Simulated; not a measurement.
# CHBGe (singlet): wave-function methods side by side, cc-pVDZ

The task here is to estimate one member of a computed series from the others.

The runs use an electronic-structure code, Gaussian basis; cc-pVDZ, core rule «outside noble gas», up to 16 orbitals frozen.

Plan: UHF; CCSD(T) on RHF; CCSD(T) on UHF; BCCD(T) on RHF; CISD; CCSDT(Q) on RHF; CCSDT(Q) on UHF; CASSCF and MRCISD+Q, 8 electrons in 8 orbitals; CASSCF and NEVPT2, 8 electrons in 8 orbitals.

15 further runs of the same task are left out: 6 that didn't finish, 9 set aside as unsound or not needed. Runs told in other sessions of the task aren't counted.

## What is computed

The geometry is a PBE0/def2-TZVP stationary point (not a proven minimum). No spin-orbit coupling is included. The filled d shell of Ge may be among the frozen orbitals whatever the setting's name suggests.

4 atoms, charge 0, spin multiplicity 1.

Atoms are counted from 1 here; the program's logs count them from 0.

Bond lengths: C1–B2 1.480 Å, C1–Ge3 1.701 Å, Ge3–H4 1.527 Å. Angles: B2–C1–Ge3 112.1°, C1–Ge3–H4 171.3°.

Set-up of the first run:

in.yaml

```yaml
crystal:
  periodic: [false, false, false]
  atoms:
    - {symbol: C, position_ang: [0.000000, -0.581256, 1.120016]}
    - {symbol: B, position_ang: [0.000000, 0.510830, 2.119260]}
    - {symbol: Ge, position_ang: [0.000000, 0.009671, -0.475467]}
    - {symbol: H, position_ang: [0.000000, 0.750227, -1.811225]}
basis:
  gaussian: {orbitals: cc-pVDZ}
magnetization: {spin_polarized: true, initial_magnetization: 0}
hamiltonian: {xc: hf}
output: {orbitals: {seedname: orbitals}}
```

Command:

```console
dft run in.yaml --threads 1 --pin off --events-out ev --progress --plain --max-ram 2393MiB
```

Among the steps run: UHF; CCSD(T) on RHF; CCSD(T) on UHF; BCCD(T) on RHF; CISD; CCSDT(Q) on RHF; CCSDT(Q) on UHF; CASSCF and MRCISD+Q, 8 electrons in 8 orbitals; CASSCF and NEVPT2, 8 electrons in 8 orbitals.

One table of the session follows, with a row left open; its other results are not shown here.

```
           method  from RCCSDT(Q) (meV)
              RHF               +9430.4
              UHF               +9121.3
             RMP2               +1392.7
             UMP2               +2537.2
            RCCSD                +740.8
            UCCSD                +821.1
         RCCSD(T)                +120.7
         UCCSD(T)                +255.9
          BCCD(T)                +120.7
           RCCSDT                 +93.9
           UCCSDT                +115.3
        RCCSDT(Q)                     0
        UCCSDT(Q)                  +1.2
  CASSCF frontier               +6136.2
  MRCISD frontier                +908.8
MRCISD+Q frontier                     ?
```

**Question.** Estimate the row for MRCISD+Q frontier.

The run gave: from RCCSDT(Q) (meV): +268.8. In the column «from RCCSDT(Q) (meV)» it lies between UCCSD(T) (+255.9) and RCCSD (+740.8).

Not comparable, so not listed: CISD; CASSCF and NEVPT2, 8 electrons in 8 orbitals (they don't share determinant, frozen orbitals or solution with the rows shown, or repeat one).

To keep in mind: The determinant of HF (⟨S²⟩ 1.05) is far from a pure spin state, so its energy mixes those of several spin states; that is harmless only where they are near-degenerate. The determinant of CCSD(T) (⟨S²⟩ 1.05) is far from a pure spin state, so its energy mixes those of several spin states; high orders of coupled cluster remove much of that, low ones don't. The determinant of CCSDT(Q) (⟨S²⟩ 1.05) is far from a pure spin state, so its energy mixes those of several spin states; high orders of coupled cluster remove much of that, low ones don't. Warnings: restricted reference is unstable; spin contamination; large T1 diagnostic. Restricted and unrestricted rows rest on different reference determinants; a gap between their highest levels can come from leftover correlation error, from unlike frozen cores or from another state. Warnings in the runs' records: large orbital response, passed over end.

Run times: 9 timed runs behind this (inputs of 4 atoms) needed 2.5 s to 4.3 min of wall time each (median 17 s), on one thread of Arm Neoverse V1. Of these: BCCD(T)/cc-pVDZ, 2.9 s; CCSD(T)/cc-pVDZ (2 runs), 4.7 to 75 s each; CCSDT(Q)/cc-pVDZ (2 runs), 17 s to 4.3 min each. The times give a sense of scale, and aren't a controlled comparison. The hosts were shared, so the times are rough. The program was a development build.
